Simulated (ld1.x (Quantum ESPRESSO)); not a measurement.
# Pseudopotential generation for promethium: TM, LDA (PW92), part 2 of 2

Aim: build the potential from the settings below, then test how well it stands in for the atom: other configurations, scattering, ghost states and the plane-wave cutoff that it needs.

ld1.x (Quantum ESPRESSO) 7.5; LDA (PW92), scalar-relativistic. Step numbers count through all parts.

**3. Transferability test**

Input file Pm.test.in:

```
 &input
   title='Pm', zed=61., rel=1, dft='PW', iswitch=2,
   config='[Xe] 4f5 5d0 6s2 6p0'
 /
 &test
   file_pseudo='Pm.UPF', nconf=10,
   configts(1)='4f5 5d0 6s2 6p0',
   configts(2)='4f5 5d0 6s1 6p0',
   configts(3)='4f5 5d0 6s0 6p0',
   configts(4)='4f4 5d0 6s0 6p0',
   configts(5)='4f5 5d0 6s1 6p1',
   configts(6)='4f5 5d0.5 6s1.5 6p0',
   configts(7)='4f3 5d0 6s0 6p0',
   configts(8)='4f5 5d0 6s1.5 6p0',
   configts(9)='4f5 5d0 6s2 6p0', lsdts(9)=1,
   configts(10)='4f5 5d0 6s1 6p0', lsdts(10)=1
 /
```

The run is started by

```sh
$ ld1.x < Pm.test.in > Pm.test.out
```

Pm.test.out, the pseudopotential blocks, each with the warnings that came before it:

```text
     ---------------------- Testing the pseudopotential ----------------------

     Pm
     scalar relativistic calculation

     atomic number is 61.00   valence charge is  7.00
     dft =PW   lsd =0 sic =0 latt =0  beta=0.20 tr2=1.0E-14
     mesh =1259 r(mesh) = 100.89962 xmin = -7.00 dx = 0.01250

     n l     nl             e AE (Ry)        e PS (Ry)    De AE-PS (Ry)
     4 3     4F   1( 5.00)       -0.17237       -0.17232       -0.00005
     3 2     5D   1( 0.00)       -0.14317       -0.14317        0.00000
     1 0     6S   1( 2.00)       -0.27034       -0.27033       -0.00000
     2 1     6P   1( 0.00)       -0.09306       -0.09306       -0.00000

     eps = 5.1E-15  iter =  9

     Etot =  -20027.031675 Ry,  -10013.515838 Ha, -272481.647137 eV
     Etotps =   -96.833195 Ry,     -48.416598 Ha,   -1317.482736 eV

     Ekin =     124.874942 Ry,      62.437471 Ha,    1699.010142 eV
     Encl =    -127.795720 Ry,     -63.897860 Ha,   -1738.749354 eV
     Ehrt =      28.217343 Ry,      14.108672 Ha,     383.916511 eV
     Ecxc =     -82.055456 Ry,     -41.027728 Ha,   -1116.421354 eV
     (Ecc =     -67.706753 Ry,     -33.853377 Ha,    -921.197304 eV)
     Epseu=     -40.074304 Ry,     -20.037152 Ha,    -545.238681 eV

     ---------------------- End of pseudopotential test ----------------------

     Warning: n=2, l=1 expected 0 nodes, found 2
     ---------------------- Testing the pseudopotential ----------------------

     Pm
     [...]
     n l     nl             e AE (Ry)        e PS (Ry)    De AE-PS (Ry)
     4 3     4F   1( 5.00)       -0.61925       -0.62183        0.00258
     3 2     5D   1( 0.00)       -0.55056       -0.55280        0.00224
     1 0     6S   1( 1.00)       -0.62951       -0.63081        0.00130
     2 1     6P   1( 0.00)       -0.39792       -0.39792        0.00000

     eps = 1.6E-15  iter = 10

     Etot =  -20026.585585 Ry,  -10013.292792 Ha, -272475.577768 eV
     Etotps =   -96.386514 Ry,     -48.193257 Ha,   -1311.405329 eV
     dEtot_ae =       0.446090 Ry
     dEtot_ps =       0.446681 Ry,   Delta E=      -0.000591 Ry

     [...]
     ---------------------- End of pseudopotential test ----------------------

     ---------------------- Testing the pseudopotential ----------------------

     Pm
     [...]
     n l     nl             e AE (Ry)        e PS (Ry)    De AE-PS (Ry)
     4 3     4F   1( 5.00)       -1.13763       -1.15366        0.01603  !
     3 2     5D   1( 0.00)       -1.01088       -1.02381        0.01292  !
     1 0     6S   1( 0.00)       -0.99959       -1.01131        0.01172  !
     2 1     6P   1( 0.00)       -0.70479       -0.70479        0.00000

     eps = 2.5E-15  iter =  7

     Etot =  -20025.766883 Ry,  -10012.883442 Ha, -272464.438765 eV
     Etotps =   -95.563053 Ry,     -47.781526 Ha,   -1300.201572 eV
     dEtot_ae =       1.264792 Ry
     dEtot_ps =       1.270142 Ry,   Delta E=      -0.005350 Ry

     [...]
     ---------------------- End of pseudopotential test ----------------------

     Warning: n=3, l=2 expected 0 nodes, found 1
     ---------------------- Testing the pseudopotential ----------------------

     Pm
     [...]
     n l     nl             e AE (Ry)        e PS (Ry)    De AE-PS (Ry)
     4 3     4F   1( 4.00)       -2.35110       -2.60896        0.25786  !
     3 2     5D   1( 0.00)       -1.79825       -1.87538        0.07713  !
     1 0     6S   1( 0.00)       -1.59050       -1.64661        0.05612  !
     2 1     6P   1( 0.00)       -1.21348       -1.21348        0.00000

     eps = 1.2E-16  iter =  7

     Etot =  -20024.038961 Ry,  -10012.019481 Ha, -272440.929192 eV
     Etotps =   -93.713387 Ry,     -46.856693 Ha,   -1275.035584 eV
     dEtot_ae =       2.992714 Ry
     dEtot_ps =       3.119808 Ry,   Delta E=      -0.127094 Ry

     [...]
     ---------------------- End of pseudopotential test ----------------------

     BEWARE! Errors in PS-KS equations
     ---------------------- Testing the pseudopotential ----------------------

     Pm
     [...]
     n l     nl             e AE (Ry)        e PS (Ry)    De AE-PS (Ry)
     4 3     4F   1( 5.00)       -0.26398       -0.62183        0.35785  !
     3 2     5D   1( 0.00)       -0.21452       -0.21452        0.00000
     1 0     6S   1( 1.00)       -0.32331       -0.63081        0.30750  !
     2 1     6P   1( 1.00)       -0.13502       -0.13502        0.00000

     eps = 3.6E-15  iter = 20

     Etot =  -20026.849302 Ry,  -10013.424651 Ha, -272479.165823 eV
     Etotps =   -96.521528 Ry,     -48.260764 Ha,   -1313.242296 eV
     dEtot_ae =       0.182373 Ry
     dEtot_ps =       0.311667 Ry,   Delta E=      -0.129293 Ry

     [...]
     ---------------------- End of pseudopotential test ----------------------

     ---------------------- Testing the pseudopotential ----------------------

     Pm
     [...]
     n l     nl             e AE (Ry)        e PS (Ry)    De AE-PS (Ry)
     4 3     4F   1( 5.00)       -0.12825       -0.12399       -0.00427
     3 2     5D   1( 0.50)       -0.11731       -0.11648       -0.00083
     1 0     6S   1( 1.50)       -0.25487       -0.25489        0.00003
     2 1     6P   1( 0.00)       -0.08579       -0.08651        0.00071

     eps = 4.9E-15  iter =  9

     Etot =  -20026.965414 Ry,  -10013.482707 Ha, -272480.745610 eV
     Etotps =   -96.766654 Ry,     -48.383327 Ha,   -1316.577394 eV
     dEtot_ae =       0.066261 Ry
     dEtot_ps =       0.066541 Ry,   Delta E=      -0.000280 Ry

     [...]
     ---------------------- End of pseudopotential test ----------------------

     ---------------------- Testing the pseudopotential ----------------------

     Pm
     [...]
     n l     nl             e AE (Ry)        e PS (Ry)    De AE-PS (Ry)
     4 3     4F   1( 3.00)       -3.76526       -4.38096        0.61570  !
     3 2     5D   1( 0.00)       -2.69762       -2.86453        0.16691  !
     1 0     6S   1( 0.00)       -2.25933       -2.38886        0.12953  !
     2 1     6P   1( 0.00)       -1.80639       -1.80639        0.00000

     eps = 1.4E-18  iter =  7

     Etot =  -20020.992312 Ry,  -10010.496156 Ha, -272399.477414 eV
     Etotps =   -90.240463 Ry,     -45.120232 Ha,   -1227.784053 eV
     dEtot_ae =       6.039363 Ry
     dEtot_ps =       6.592732 Ry,   Delta E=      -0.553368 Ry

     [...]
     ---------------------- End of pseudopotential test ----------------------

     ---------------------- Testing the pseudopotential ----------------------

     Pm
     [...]
     n l     nl             e AE (Ry)        e PS (Ry)    De AE-PS (Ry)
     4 3     4F   1( 5.00)       -0.38535       -0.38583        0.00047
     3 2     5D   1( 0.00)       -0.33795       -0.33857        0.00062
     1 0     6S   1( 1.50)       -0.44442       -0.44473        0.00031
     2 1     6P   1( 0.00)       -0.23944       -0.23944        0.00000

     eps = 6.4E-15  iter =  8

     Etot =  -20026.853606 Ry,  -10013.426803 Ha, -272479.224382 eV
     Etotps =   -96.654995 Ry,     -48.327498 Ha,   -1315.058208 eV
     dEtot_ae =       0.178069 Ry
     dEtot_ps =       0.178200 Ry,   Delta E=      -0.000130 Ry

     [...]
     ---------------------- End of pseudopotential test ----------------------

     ---------------------- Testing the pseudopotential ----------------------

     Pm
     [...]
     n l     nl             e AE (Ry)        e PS (Ry)    De AE-PS (Ry)
     4 3     4F   1( 5.00)       -0.24264       -0.23225       -0.01040  !
     3 2     5D   1( 0.00)       -0.15763       -0.15602       -0.00161
     1 0     6S   1( 1.00)       -0.27635       -0.27562       -0.00073
     2 1     6P   1( 0.00)       -0.09572       -0.09572        0.00000
     4 3     4F   2( 0.00)       -0.01895       -0.00568       -0.01326  !
     3 2     5D   2( 0.00)       -0.11983       -0.11799       -0.00184
     1 0     6S   2( 1.00)       -0.26051       -0.26074        0.00023
     2 1     6P   2( 0.00)       -0.08942       -0.09147        0.00205

     eps = 8.8E-15  iter =  9

     Etot =  -20027.314636 Ry,  -10013.657318 Ha, -272485.497015 eV
     Etotps =   -97.140893 Ry,     -48.570446 Ha,   -1321.669177 eV
     dEtot_ae =      -0.282961 Ry
     dEtot_ps =      -0.307698 Ry,   Delta E=       0.024737 Ry

     [...]
     ---------------------- End of pseudopotential test ----------------------

     ---------------------- Testing the pseudopotential ----------------------

     Pm
     [...]
     n l     nl             e AE (Ry)        e PS (Ry)    De AE-PS (Ry)
     4 3     4F   1( 5.00)       -0.69202       -0.68775       -0.00427
     3 2     5D   1( 0.00)       -0.57761       -0.57884        0.00123
     1 0     6S   1( 1.00)       -0.65401       -0.65411        0.00010
     2 1     6P   1( 0.00)       -0.41606       -0.41606        0.00000
     4 3     4F   2( 0.00)       -0.46092       -0.43755       -0.02336  !
     3 2     5D   2( 0.00)       -0.49676       -0.49691        0.00016
     1 0     6S   2( 0.00)       -0.58092       -0.58314        0.00222
     2 1     6P   2( 0.00)       -0.35922       -0.44640        0.08718  !

     eps = 7.3E-15  iter = 10

     Etot =  -20026.893565 Ry,  -10013.446782 Ha, -272479.768046 eV
     Etotps =   -96.718914 Ry,     -48.359457 Ha,   -1315.927868 eV
     dEtot_ae =       0.138111 Ry
     dEtot_ps =       0.114281 Ry,   Delta E=       0.023830 Ry

     [...]
     ---------------------- End of pseudopotential test ----------------------
```

1 test gave no usable energy difference (4f5 5d0 6s1 6p1).

The tests as a table, with energies relative to 4f5 5d0 6s2 6p0. Spin-polarised rows fill open shells by Hund's rule and count from the unpolarised reference. A star marks tests that logged a warning.

```csv
valence configuration,charge,ΔE all-electron (eV),error AE − PS (meV)
4f5 5d0 6s1 6p0 *,+1,6.069,-8.0
4f5 5d0 6s0 6p0,+2,17.208,-73
4f4 5d0 6s0 6p0 *,+3,40.718,-1729
4f5 5d0.5 6s1.5 6p0,0,0.902,-3.8
4f3 5d0 6s0 6p0,+4,82.170,-7529
4f5 5d0 6s1.5 6p0,+0.5,2.423,-1.8
4f5 5d0 6s2 6p0 (spin-polarised),0,-3.850,+337
4f5 5d0 6s1 6p0 (spin-polarised),+1,1.879,+324
```

**4. Does it scatter like the atom?**

Taken from the files of the generation run. The phase is arctan(r·u′/u) with u = r·R, unwrapped, with energies in Ry. A pole is an energy at which the radial function vanishes at the test radius. The pseudo phase is shifted by a multiple of π to meet the all-electron one at the reference energy. Levels narrower than the energy grid can be missing from the poles. The last column is the largest difference on the grid between −1 and +1 Ry.

| channel | radius (bohr) | reference (Ry) | poles AE | poles PS | window around the reference with phases within 0.05 rad (Ry) | largest difference near zero (rad) |
| --- | --- | --- | --- | --- | --- | --- |
| s | 4.19 | -0.27 | 0.46, 3.95 | 0.44, 2.96 | below 1.2 | 0.019 |
| p | 4.19 | -0.09 | -1.66, 1.13, 4.83 | -0.03, 1.36, 4.84 | -1.6 to -0.1 | 3.092 |
| d | 4.19 | -0.14 | 0.08, 2.44 | 0.08, 2.54 | below 0.9 | 0.042 |
| f | 4.19 | -0.17 | -0.17, 1.69, 4.48 | -0.17, 1.70, 4.53 | below 2.7 | 0.004 |

Phases (rad) along the scan:

| E (Ry) | p AE | p PS | f AE | f PS |
| --- | --- | --- | --- | --- |
| -2.00 | 1.375 | -1.756 | 1.414 | 1.414 |
| -1.52 | -1.752 | -1.788 | 1.395 | 1.395 |
| -1.04 | -1.829 | -1.845 | 1.367 | 1.367 |
| -0.56 | -1.958 | -1.976 | 1.319 | 1.319 |
| -0.08 | -2.571 | -2.572 | -1.852 | -1.852 |
| 0.40 | -4.349 | -7.394 | -2.159 | -2.158 |
| 0.88 | -4.647 | -7.739 | -3.914 | -3.910 |
| 1.36 | -4.758 | -7.854 | -4.590 | -4.589 |
| 1.84 | -4.855 | -7.932 | -4.753 | -4.751 |
| 2.32 | -5.044 | -8.035 | -4.901 | -4.896 |
| 2.80 | -6.400 | -8.373 | -5.552 | -5.479 |
| 3.28 | -7.574 | -10.470 | -7.538 | -7.515 |
| 3.76 | -7.737 | -10.842 | -7.751 | -7.744 |
| 4.24 | -7.804 | -10.935 | -7.827 | -7.822 |
| 4.72 | -7.846 | -10.985 | -7.879 | -7.873 |

**5. Cutoff and ghost test in a Bessel basis**

This step uses the generator's waves and projectors in a separate script. Basis: spherical Bessel functions vanishing at 20 bohr, q² up to the cutoff; potential fixed at the reference.

All-electron valence levels (Ry): 6s -0.2703, 6p -0.0931, 5d -0.1432, 4f -0.1724. The lowest levels of each channel (Ry) by cutoff; the last column sums, over occupied levels, occupation times the distance from the level at 400 Ry. A positive value at high cutoff is not a bound level.

| cutoff (Ry) | s #1 | s #2 | s #3 | p #1 | p #2 | d #1 | f #1 | Σ f·Δε (mRy) |
| --- | --- | --- | --- | --- | --- | --- | --- | --- |
| 8 | -7.2987 | -0.2673 | 0.0032 | -1.6940 | -0.0919 | -0.1321 | 0.0929 | 1331.7 |
| 15 | -11.2555 | -0.2698 | 0.0028 | -4.5279 | -0.0930 | -0.1431 | 0.0929 | 1326.4 |
| 25 | -14.2089 | -0.8594 | -0.2700 | -6.9669 | -0.0930 | -0.1432 | 0.0929 | 1326.0 |
| 40 | -16.4539 | -2.0438 | -0.2703 | -8.6857 | -0.0930 | -0.1432 | 0.0928 | 1325.4 |
| 55 | -17.0432 | -2.5978 | -0.2703 | -9.3814 | -0.0930 | -0.1432 | 0.0928 | 1325.3 |
| 90 | -17.2921 | -2.8845 | -0.2703 | -9.6822 | -0.0930 | -0.1432 | 0.0928 | 1325.1 |
| 120 | -17.3052 | -2.9065 | -0.2703 | -9.7008 | -0.0930 | -0.1432 | 0.0926 | 1324.3 |
| 180 | -17.3063 | -2.9091 | -0.2703 | -9.7023 | -0.0930 | -0.1432 | -0.1148 | 287.2 |
| 260 | -17.3064 | -2.9091 | -0.2703 | -9.7023 | -0.0930 | -0.1432 | -0.1718 | 1.9 |
| 300 | -17.3064 | -2.9091 | -0.2703 | -9.7023 | -0.0930 | -0.1432 | -0.1721 | 0.7 |
| 400 | -17.3064 | -2.9091 | -0.2703 | -9.7023 | -0.0930 | -0.1432 | -0.1722 | 0.0 |

The sum stays within 10 mRy from 260 Ry and within 1 mRy from 300 Ry. The sum leaves out empty levels, which can need more. Ghost test: ghost states, bound below the all-electron valence or empty levels of the same l: s at -235.5 eV, p at -132.0 eV, s at -39.6 eV.

**6. Summary of results**

What follows sums up all 2 parts.

```
                                                quantity                                             value
               cutoffs for 10 and 1 mRy, occupied levels                                 260 Ry and 300 Ry
                                            bound ghosts  s at -235.47 eV, p at -132.01 eV, s at -39.58 eV
         largest test error (AE − PS), unpolarised tests  -7529 meV, for 4f3 5d0 6s0 6p0 (1 test unsolved)
largest phase difference near zero energy, channels read                                         3.092 rad
```

In words: A bound ghost (s, p) makes it unfit for use: electrons can fall into a state that the atom doesn't have. Close by lies the frozen 5s level (-42.0 eV). The worst unpolarised test, 4f3 5d0 6s0 6p0, is off by 7529 meV on 82.2 eV; by total energies transferability rates as poor. That test lies far up in energy; among those under 40 eV, nearer to bonding, the largest error is 73 meV. Of the tests 1 gave no usable energy difference, which is a warning in itself. By its cutoff, 260 Ry for the looser tolerance, it is very hard. The slowest occupied level is 4f: taken alone it needs 260 Ry to come within 1 mRy, against 10 Ry for 6s. Of the channels read, p scatters worst near zero energy, by up to 3.09 rad. A step near π is an extra or missing state, not a misfit of shape. The pseudo curves have a pole with no partner nearby in the atom's: p at -0.03 Ry. All of this concerns the isolated atom, not yet a solid.

The run behind this took 2 s of wall time on one thread of Arm Neoverse V2. The machine was shared with other jobs.
